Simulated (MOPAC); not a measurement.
# SiCNOF3 (SMILES O=C=N[Si](F)(F)F) at PM3

Aim: the adiabatic ionisation energy of SiCNOF3 at PM3, from 2 runs. 

Program for the calculation: MOPAC 23.2.5.

11 further runs of the same task are left out: 11 set aside as unsound or not needed.

## 1. The structure to begin with

SiCNOF3 has 7 atoms, charge 0, and is taken as a singlet. SMILES: `O=C=N[Si](F)(F)F`. All atoms were displaced at random from a relaxed shape. The run starts from this shape.

Bond lengths: O1–C2 1.172 Å, C2–N3 1.175 Å, N3–Si4 1.682 Å, Si4–F5 1.556 Å, Si4–F6 1.534 Å, Si4–F7 1.566 Å. Angles: O1–C2–N3 176.8°, C2–N3–Si4 173.9°, N3–Si4–F5 109.1°, N3–Si4–F6 111.2°, N3–Si4–F7 109.7°, F5–Si4–F6 109.5°, F5–Si4–F7 108.1°, F6–Si4–F7 109.2°.

## 2. A structure relaxation at PM3

Input file run.mop:

```
CHARGE=0 PRECISE GNORM=0.05 GRADIENTS CYCLES=300 DISP PM3 THREADS=1 AUX(PRECISION=6)
CF3NOSi

O 1.087378 1 -2.402487 1 1.514073 1
C 0.672666 1 -1.473875 1 0.931421 1
N 0.317889 1 -0.522720 1 0.339127 1
Si -0.357214 1 0.774764 1 -0.490888 1
F 0.783549 1 1.708669 1 -0.989663 1
F -1.314145 1 1.569315 1 0.407610 1
F -1.140675 1 0.250895 1 -1.741803 1
```

Launch:

```
mopac run.mop
```

run.out:

```text
MOPAC v23.2.5
PM3 CALCULATION RESULTS
[...]
 *  GNORM      - EXIT WHEN GRADIENT NORM DROPS BELOW 0.050
[...]
           Empirical Formula: C N O Si F3  =     7 atoms
      MOLECULAR POINT GROUP   :   C1
[...]
 CYCLE:     1 TIME:   0.000 TIME LEFT:  2.00D  GRAD.:   123.849 HEAT: -328.0031
[...]
 CYCLE:    65 TIME:   0.000 TIME LEFT:  2.00D  GRAD.:     0.046 HEAT: -334.8522
[...]
     SCF FIELD WAS ACHIEVED
[...]
                              SUM =       -334.85223 KCAL/MOL = FINAL HEAT OF FORMATION
          TOTAL ENERGY            =      -1975.09722 EV
          ELECTRONIC ENERGY       =      -5186.75922 EV
          CORE-CORE REPULSION     =       3211.66200 EV
          COSMO AREA              =        126.52 SQUARE ANGSTROMS
          COSMO VOLUME            =        113.19 CUBIC ANGSTROMS
          GRADIENT NORM           =          0.04630          =       0.01750 PER ATOM
          IONIZATION POTENTIAL    =         10.462988 EV
          HOMO LUMO ENERGIES (EV) =        -10.463 -0.336
          NO. OF FILLED LEVELS    =         20
          MOLECULAR WEIGHT        =        127.0978         POINT GROUP:  Cs
[...]
                             CARTESIAN COORDINATES
   1    O        0.748078760    -2.474229737     1.544174009
   2    C        0.654167433    -1.461207133     0.930612494
   3    N        0.713547063    -0.400820398     0.306064072
   4   Si       -0.282973380     0.783468721    -0.509959346
   5    F        0.634373405     1.931261368    -1.086559390
   6    F       -1.329727598     1.420134920     0.491191467
   7    F       -1.079831159     0.117996305    -1.703891373
           Empirical Formula: C N O Si F3  =     7 atoms
      MOLECULAR POINT GROUP   :   Cs
[...]
              NET ATOMIC CHARGES AND DIPOLE CONTRIBUTIONS
  ATOM NO.   TYPE          CHARGE      No. of ELECS.   s-Pop       p-Pop
    1          O          -0.275301        6.2753     1.85530     4.42000
    2          C           0.335163        3.6648     1.22307     2.44177
    3          N          -0.420636        5.4206     1.53972     3.88091
    4         Si           1.215798        2.7842     0.81269     1.97151
    5          F          -0.274367        7.2744     1.60476     5.66960
    6          F          -0.290347        7.2903     1.61417     5.67617
    7          F          -0.290312        7.2903     1.61416     5.67616
 DIPOLE           X         Y         Z       TOTAL
 POINT-CHG.    -0.506     1.614    -1.017     1.974
 HYBRID        -0.098    -0.589     0.340     0.687
 SUM           -0.604     1.025    -0.677     1.369
[...]
 * JOB ENDED NORMALLY *
[...]
```

Run time: 0.1 s. Hardware: 1 thread of Intel Xeon 6975P-C (Granite Rapids), shared host.

Step by step:

| step | energy from the first frame kept (eV) | largest force (eV/Å) |
| --- | --- | --- |
| 0 | 0.0000 | 3.0246 |
| 3 | -0.2179 | 1.6246 |
| 6 | -0.2428 | 0.3323 |
| 9 | -0.2467 | 0.0811 |
| 12 | -0.2492 | 0.4511 |
| 15 | -0.2664 | 0.2376 |
| 18 | -0.2885 | 0.4753 |
| 21 | -0.2937 | 0.0787 |
| 24 | -0.2954 | 0.0147 |
| 27 | -0.2954 | 0.0106 |
| 30 | -0.2954 | 0.0081 |
| 33 | -0.2955 | 0.0114 |
| 36 | -0.2957 | 0.0442 |
| 39 | -0.2962 | 0.0416 |
| 42 | -0.2964 | 0.0341 |
| 45 | -0.2966 | 0.0291 |
| 48 | -0.2968 | 0.0104 |
| 51 | -0.2970 | 0.0069 |
| 54 | -0.2966 | 0.1323 |
| 57 | -0.2970 | 0.0118 |
| 60 | -0.2970 | 0.0023 |
| 63 | -0.2970 | 0.0017 |
| 64 | -0.2970 | 0.0014 |

After the run. Bond lengths: O1–C2 1.188 Å, C2–N3 1.232 Å, N3–Si4 1.750 Å, Si4–F5 1.578 Å, Si4–F6 1.582 Å, Si4–F7 1.582 Å. Angles: O1–C2–N3 172.7°, C2–N3–Si4 142.3°, N3–Si4–F5 109.4°, N3–Si4–F6 110.7°, N3–Si4–F7 110.7°, F5–Si4–F6 108.8°, F5–Si4–F7 108.8°, F6–Si4–F7 108.3°.

## 3. The doublet cation: a geometry optimisation at PM3

Input file mol.mop:

```
PM3 GNORM=0.05 CYCLES=300 UHF DOUBLET CHARGE=1 DISP THREADS=1 AUX(PRECISION=6)
CF3NOSi

O      0.748079 +1    -2.474230 +1     1.544174 +1
C      0.654167 +1    -1.461207 +1     0.930612 +1
N      0.713547 +1    -0.400820 +1     0.306064 +1
Si    -0.282973 +1     0.783469 +1    -0.509959 +1
F      0.634373 +1     1.931261 +1    -1.086559 +1
F     -1.329728 +1     1.420135 +1     0.491191 +1
F     -1.079831 +1     0.117996 +1    -1.703891 +1
```

Launch:

```
mopac mol.mop
```

mol.out:

```text
MOPAC v23.2.5
PM3 CALCULATION RESULTS
[...]
 *  GNORM      - EXIT WHEN GRADIENT NORM DROPS BELOW 0.050
[...]
           Empirical Formula: C N O Si F3  =     7 atoms
      MOLECULAR POINT GROUP   :   Cs
[...]
 CYCLE:     1 TIME:   0.004 TIME LEFT:  2.00D  GRAD.:   145.148 HEAT: -106.3688
[...]
 CYCLE:    62 TIME:   0.000 TIME LEFT:  2.00D  GRAD.:     0.099 HEAT: -115.2036
[...]
     SCF FIELD WAS ACHIEVED
[...]
                              SUM =       -115.20357 KCAL/MOL = FINAL HEAT OF FORMATION
          TOTAL ENERGY            =      -1965.57236 EV
          ELECTRONIC ENERGY       =      -5140.56339 EV
          CORE-CORE REPULSION     =       3174.99103 EV
          COSMO AREA              =        128.00 SQUARE ANGSTROMS
          COSMO VOLUME            =        113.61 CUBIC ANGSTROMS
          GRADIENT NORM           =          0.09938          =       0.03756 PER ATOM
          IONIZATION POTENTIAL    =         17.124347 EV
          ALPHA SOMO LUMO (EV)    =        -17.588 -6.026
          BETA  SOMO LUMO (EV)    =        -17.124 -8.653
          NO. OF ALPHA ELECTRONS  =         20
          NO. OF BETA  ELECTRONS  =         19
          MOLECULAR WEIGHT        =        127.0978         POINT GROUP:  C3v
[...]
                             CARTESIAN COORDINATES
   1    O        1.147687392    -2.459170850     1.580964540
   2    C        0.719971694    -1.550222518     0.991716829
   3    N        0.252044110    -0.560642654     0.349939446
   4   Si       -0.408777999     0.876859608    -0.579923493
   5    F        0.846639325     1.730643295    -0.938857029
   6    F       -1.377532845     1.575561936     0.424019842
   7    F       -1.114105103     0.243824919    -1.819375641
           Empirical Formula: C N O Si F3  =     7 atoms
      MOLECULAR POINT GROUP   :   C3v
[...]
              NET ATOMIC CHARGES AND DIPOLE CONTRIBUTIONS
  ATOM NO.   TYPE          CHARGE      No. of ELECS.   s-Pop       p-Pop
    1          O           0.068935        5.9311     1.83985     4.09122
    2          C           0.371078        3.6289     1.20874     2.42018
    3          N          -0.058646        5.0586     1.53499     3.52366
    4         Si           1.384056        2.6159     0.77349     1.84245
    5          F          -0.257433        7.2574     1.60237     5.65507
    6          F          -0.254079        7.2541     1.59976     5.65432
    7          F          -0.253912        7.2539     1.59959     5.65432
 DIPOLE           X         Y         Z       TOTAL
 POINT-CHG.     1.329    -2.942     1.900     3.746
 HYBRID         0.347    -0.732     0.475     0.939
 SUM            1.676    -3.674     2.374     4.684
[...]
                    (S**2)  =    0.781085
[...]
 * JOB ENDED NORMALLY *
[...]
```

Wall time 0.12 s (1 thread of Intel Xeon 6975P-C (Granite Rapids), shared host).

Steps, from the record of the run:

```
step  energy from the first frame kept (eV)  largest force (eV/Å)
   0                                 0.0000                4.6168
   3                                -0.2821                1.4499
   6                                -0.3176                0.6292
   9                                -0.3286                0.4421
  12                                -0.3391                0.3196
  15                                -0.3551                0.2523
  18                                -0.3752                0.1810
  21                                -0.3813                0.1954
  24                                -0.3826                0.0704
  27                                -0.3828                0.0872
  30                                -0.3828                0.0914
  33                                -0.3830                0.0155
  36                                -0.3827                0.0495
  39                                -0.3830                0.0107
  42                                -0.3831                0.0043
  45                                -0.3831                0.0059
  48                                -0.3831                0.0097
  51                                -0.3831                0.0045
  54                                -0.3831                0.0024
  57                                -0.3831                0.0038
  60                                -0.3830                0.0220
  61                                -0.3831                0.0032
```

After the run. Bond lengths: O1–C2 1.165 Å, C2–N3 1.269 Å, N3–Si4 1.835 Å, Si4–F5 1.560 Å, Si4–F6 1.560 Å, Si4–F7 1.560 Å. Angles: O1–C2–N3 179.9°, C2–N3–Si4 179.5°, N3–Si4–F5 104.8°, N3–Si4–F6 104.4°, N3–Si4–F7 104.3°, F5–Si4–F6 113.7°, F5–Si4–F7 113.8°, F6–Si4–F7 114.3°.

## 4. Results

Level: PM3.

```
                                                               quantity            value
                                    run 1, PM3: total energy at the end     -72.58348 Eh
                                              run 1, PM3: dipole moment           1.37 D
                                                run 1, PM3: HOMO energy        -10.46 eV
                                                run 1, PM3: LUMO energy         -0.34 eV
                                              run 1, PM3: HOMO–LUMO gap         10.13 eV
                                          run 1, PM3: heat of formation  -334.9 kcal/mol
                                doublet cation: total energy at the end     -72.23345 Eh
                             doublet cation: HOMO energy (over α and β)        -17.12 eV
                             doublet cation: LUMO energy (over α and β)         -8.65 eV
                                      doublet cation: heat of formation  -115.2 kcal/mol
                                                   doublet cation: ⟨S²⟩            0.781
adiabatic ionisation energy (to the doublet cation, no zero-point term)         9.525 eV
```

What this shows: The adiabatic ionisation energy (to the doublet cation, no zero-point term) is 9.52 eV (220 kcal/mol). The optimisation (run 1, PM3) took 64 steps and changed the energy by -0.297 eV. The optimisation (doublet cation) took 61 steps and changed the energy by -0.383 eV.
